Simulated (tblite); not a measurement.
# C2H10FNSi4: the cost of one run

The runs use tblite 0.8.0 and PySCF 2.14.0, with density-fitted response routines of our own; the level of theory stands in each step. All values are computed, except where a source is named. Atoms count from 0, in the outputs and in this text.

## Step 1: The molecule as given

18 atoms, charge 0, multiplicity 1; geometry from: force field or distance geometry start.

Bonds of the start (Å): F0–C1 1.38, C1–Si2 1.82, C1–C3 1.32, C3–Si4 1.84, Si4–N5 1.80, N5–Si6 1.78, N5–Si7 1.79, Si7–C3 1.83, Si2–H8 1.46, Si2–H9 1.48, Si2–H10 1.49, Si4–H11 1.46, Si4–H12 1.44, Si6–H13 1.48, Si6–H14 1.47, Si6–H15 1.46, Si7–H16 1.46, Si7–H17 1.46.

## Step 2: Relaxing the molecule with GFN2-xTB

The job: settings as JSON, then the geometry in Å.

```
{"job": {"kind": "relax", "xc": "GFN2-xTB", "basis": "xTB"}, "charge": 0, "multiplicity": 1}
F     -2.160600    -1.892500    -1.414000
C     -1.983200    -0.723000    -0.707900
Si    -3.434900     0.213100    -0.126000
C     -0.731100    -0.373200    -0.484300
Si     0.894500    -1.127000    -0.913300
N      1.532400     0.554700    -0.901500
Si     3.214400     0.533600    -0.330600
Si     0.281700     0.911600     0.326700
H     -3.113800     1.549200     0.368300
H     -4.383400     0.309900    -1.257100
H     -4.048100    -0.626200     0.943700
H      1.346700    -1.941000     0.209000
H      0.991700    -1.716600    -2.226300
H      3.761800    -0.839200    -0.385500
H      3.408800     1.091500     1.016200
H      4.003300     1.308400    -1.281500
H      0.637600     0.498300     1.681600
H     -0.226600     2.274800     0.206000
```

Command:

```bash
> OMP_NUM_THREADS=1 python probes_run.py task.json out
```

This one command runs all jobs of the session in turn.

Q: Estimate the wall time and peak memory of this first job on 1 thread of Intel Xeon at 2.50GHz, shared host.

About 3.9 s, with a peak of 0.18 GiB.
